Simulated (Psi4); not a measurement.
# NiCl2 (SMILES [Cl][Ni][Cl]) at U-revTPSS/aug-cc-pVTZ (density fitting)

What is the vertical electron affinity of NiCl2 at U-revTPSS/aug-cc-pVTZ (density fitting)? 

The calculation is run with Psi4 1.11.

2 further runs of the same task are left out: 2 that didn't finish.

### Step 1. The molecule

NiCl2: 3 atoms, total charge 0, spin state triplet. As SMILES, `[Cl][Ni][Cl]`. Geometry: a GFN2-xTB relaxation, a rough one for these elements and not checked as a minimum.

Bond lengths: Ni1–Cl2 1.935 Å, Ni1–Cl3 1.936 Å. Angles: Cl2–Ni1–Cl3 180.0°.

### Step 2. Energy and gradient at U-revTPSS/aug-cc-pVTZ (density fitting)

Input file cl2ni.xyz:

```xyz
3
Cl2Ni
Ni    -0.000280    -0.000160     0.000290
Cl    -0.015060    -0.019000     1.934770
Cl     0.015340     0.019160    -1.935060
```

Input file cl2ni_ase.py:

```python
import numpy as np
from ase.calculators.psi4 import Psi4
from ase.io import read

mol = read('cl2ni.xyz')
calc = Psi4(atoms=mol, method='revtpss', basis='aug-cc-pVTZ', memory='1600MB', num_threads=1, charge=0, multiplicity=3, label='calc', reference='uks')
calc.psi4.set_options({'scf_type': 'disk_df'})
mol.calc = calc

forces = mol.get_forces()
print(f'energy: {mol.get_potential_energy():.6f} eV')
print('forces / eV A^-1')
print(np.round(forces, 5))
```

Command:

```console
python cl2ni_ase.py
```

calc.dat (excerpt; [...] marks lines left out):

```text
[...]
  Running in c1 symmetry.
[...]
  Nuclear repulsion =  299.856434709305063
[...]
  Multiplicity = 3
[...]
  Nalpha       = 32
  Nbeta        = 30
[...]
    Number of basis functions: 193
[...]
   @DF-UKS iter   1: -2421.95833041184642    5.09310e+00   2.93533e-02 DIIS/ADIIS
[...]
   @DF-UKS iter  18: -2428.21074293237007    4.54747e-13   2.98474e-09 DIIS
[...]
   @S^2 Observed:                2.005151107E+00
[...]
    Orbital Energies [Eh]
    ---------------------
    Alpha Occupied:
       1A   -299.056639     2A   -101.083298     3A   -101.083203
       4A    -35.463169     5A    -30.885748     6A    -30.858723
       7A    -30.858723     8A     -9.282857     9A     -9.282750
      10A     -7.036016    11A     -7.036016    12A     -7.035909
      13A     -7.035909    14A     -7.035389    15A     -7.035286
      16A     -3.996810    17A     -2.639806    18A     -2.579298
      19A     -2.579298    20A     -0.794854    21A     -0.779634
      22A     -0.428339    23A     -0.395259    24A     -0.395259
      25A     -0.344542    26A     -0.332270    27A     -0.332270
      28A     -0.293804    29A     -0.293802    30A     -0.279466
      31A     -0.279466    32A     -0.278824
[...]
  @DF-UKS Final Energy: -2428.21074293237007
   => Energetics <=
    Nuclear Repulsion Energy =            299.8564347093050628
    One-Electron Energy =               -3963.0122590818664321
    Two-Electron Energy =                1353.9173394606532383
    DFT Exchange-Correlation Energy =    -118.9722580204620783
    Empirical Dispersion Energy =           0.0000000000000000
    VV10 Nonlocal Energy =                  0.0000000000000000
    Total Energy =                      -2428.2107429323700671
[...]
 Multipole Moments:
 ------------------------------------------------------------------------------------
     Multipole            Electronic (a.u.)      Nuclear  (a.u.)        Total (a.u.)
 ------------------------------------------------------------------------------------
 L = 1.  Multiply by 2.5417464519 to convert [e a0] to [Debye]
 Dipole X            :         -0.0003242            0.0000717           -0.0002525
 Dipole Y            :         -0.0001913            0.0000410           -0.0001503
 Dipole Z            :          0.0014679           -0.0000742            0.0013937
 Magnitude           :                                                    0.0014243
[...]
  -Total Gradient:
     Atom            X                  Y                   Z
    ------   -----------------  -----------------  -----------------
       1        0.000009717046     0.000003076624     0.000447236588
       2        0.000376717850     0.000477760324    -0.048856449166
       3       -0.000387330781    -0.000481348738     0.048410113977
[...]
```

The script printed:

```text
energy: -66074.979874 eV
forces / eV A^-1
[[-5.00000e-04 -1.60000e-04 -2.30000e-02]
 [-1.93700e-02 -2.45700e-02  2.51230e+00]
 [ 1.99200e-02  2.47500e-02 -2.48935e+00]]
```

It took 54 s on 1 thread of INTEL XEON PLATINUM 8581C at 2.10GHz (Emerald Rapids), shared host; peak memory 1.9 GiB.

### Step 3. The doublet anion at the same level

cl2ni.xyz is that of step 2.

Input file calc.py:

```python
import psi4

psi4.set_memory(1600000000)
psi4.set_num_threads(1)
psi4.core.set_output_file('run.log', False)

with open('cl2ni.xyz') as f:
    atoms = ''.join(f.readlines()[2:])
geom = psi4.geometry('-1 2\n' + atoms + 'symmetry c1')

psi4.set_options({
    'basis': 'aug-cc-pVTZ',
    'reference': 'uks',
    'scf_type': 'disk_df',
    'level_shift': 0.3,
    'level_shift_cutoff': 1e-09,
    'd_convergence': 1e-06,
    'maxiter': 150,
})

e_tot = psi4.gradient("revtpss")
print('gradient / Eh bohr^-1')
print(e_tot.np.round(6))
```

Command:

```console
python calc.py
```

run.log (excerpt; [...] marks lines left out):

```text
[...]
  Running in c1 symmetry.
[...]
  Nuclear repulsion =  299.856434709305006
[...]
  Multiplicity = 2
[...]
  Nalpha       = 32
  Nbeta        = 31
[...]
    Number of basis functions: 193
[...]
   @DF-UKS iter   1: -2422.06471782579774    4.98671e+00   2.94101e-02 DIIS/ADIIS/SHIFT
[...]
   @DF-UKS iter  28: -2428.30005175426322   -8.25003e-09   3.99523e-07 DIIS/SHIFT
[...]
   @S^2 Observed:                7.552723898E-01
[...]
  @DF-UKS Final Energy: -2428.30005175426322
   => Energetics <=
    Nuclear Repulsion Energy =            299.8564347093050060
    One-Electron Energy =               -3979.0007816116258255
    Two-Electron Energy =                1370.1027218100325626
    DFT Exchange-Correlation Energy =    -119.2584266619751361
    Empirical Dispersion Energy =           0.0000000000000000
    VV10 Nonlocal Energy =                  0.0000000000000000
    Total Energy =                      -2428.3000517542632224
[...]
 Multipole Moments:
 ------------------------------------------------------------------------------------
     Multipole            Electronic (a.u.)      Nuclear  (a.u.)        Total (a.u.)
 ------------------------------------------------------------------------------------
 L = 1.  Multiply by 2.5417464519 to convert [e a0] to [Debye]
 Dipole X            :          0.0002527           -0.0000825            0.0001702
 Dipole Y            :          0.0010368           -0.0000742            0.0009625
 Dipole Z            :         -0.0000528           -0.0000000           -0.0000528
 Magnitude           :                                                    0.0009789
[...]
  -Total Gradient:
     Atom            X                  Y                   Z
    ------   -----------------  -----------------  -----------------
       1       -0.000016731171     0.000413476982     0.000004676080
       2       -0.000776292315    -0.067360262287    -0.000002381471
       3        0.000794067479     0.066947661040    -0.000002380073
[...]
```

The script printed:

```text
gradient / Eh bohr^-1
[[-1.7000e-05  4.1300e-04  5.0000e-06]
 [-7.7600e-04 -6.7360e-02 -2.0000e-06]
 [ 7.9400e-04  6.6948e-02 -2.0000e-06]]
```

Wall time 61 s (1 thread of INTEL XEON PLATINUM 8581C at 2.10GHz (Emerald Rapids), shared host); peak memory 1.9 GiB.

### Step 4. Outcome

At U-revTPSS/aug-cc-pVTZ (density fitting):

| quantity | value |
| --- | --- |
| triplet NiCl2: total energy | -2428.21074 Eh |
| triplet NiCl2: dipole moment | 0.00 D |
| triplet NiCl2: HOMO energy (highest over α and β) | -7.04 eV |
| triplet NiCl2: LUMO energy (lowest over α and β) | -5.77 eV |
| triplet NiCl2: ⟨S²⟩ | 2.005 |
| triplet NiCl2: largest force on an atom | 2.512 eV/Å |
| doublet anion: total energy | -2428.30005 Eh |
| doublet anion: HOMO energy (highest over α and β) | 0.82 eV |
| doublet anion: ⟨S²⟩ | 0.755 |
| doublet anion: largest force on an atom | 3.464 eV/Å |
| vertical electron affinity (to the doublet anion) | 2.430 eV |

At fixed nuclei the extra electron is bound by 2.43 eV (56 kcal/mol). The largest force (triplet NiCl2) is 2.51 eV/Å: the shape isn't a stationary point for this species at this level. The HOMO (doublet anion) lies at positive energy, 0.82 eV, as semi-local functionals often give for anions; only total energies tell whether the electron is bound.
